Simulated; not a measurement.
Crystal: RaF2.

```
Ra F
1.0
     0.00000    3.18400    3.18400
     3.18400    0.00000    3.18400
     3.18400    3.18400    0.00000
Ra F
1 2
Direct
  0.00000 0.00000 0.00000
  0.75000 0.75000 0.75000
  0.25000 0.25000 0.25000
```

Base run:

```yaml
Program: an electronic-structure code
Functional: PBEsol
Potentials_or_basis: built-in PAW earlier set
Cutoff: 540 eV
Density_cutoff: 2700 eV
k_mesh: 7 × 7 × 7
Occupations: gaussian, width 0.02 eV
Spin: no spin polarisation
```

Its results: band gap on the k mesh 5.96 eV, indirect (least direct gap 6.11 eV); pressure -1.0 GPa.

The run is repeated on the same cell with these changes: functional from PBEsol to PBE; occupations from gaussian, width 0.02 eV to gaussian, width 0.1 eV. What comes out?

Band gap on the k mesh 6.09 eV, indirect (least direct gap 6.23 eV); pressure 1.9 GPa.

Caveats: odd divisions of the mesh miss points on the zone boundary, where band edges often lie, so the gap on the mesh can be too wide; spin-orbit coupling is left out, which moves the levels of the heavy elements; the PAW data sets come from PBE, with cores solved anew for the run's functional, which leaves a small shift of forces and pressure (some runs).

A k mesh can miss the band edges.

Not every run made on this cell is shown here.

Wall times with 3 atoms in the input: PBE single point, 2.1 s; PBEsol single point, 2.2 s. They ran on 2 threads of Arm Neoverse V1. Launch command: `dft run input.yaml --threads 2 --pin off --max-ram 5632MiB --backend cpu --events-out ev --progress --plain --runs-dir out`. Each time covers all that its run computed. The hosts were shared, and the program was a development build.
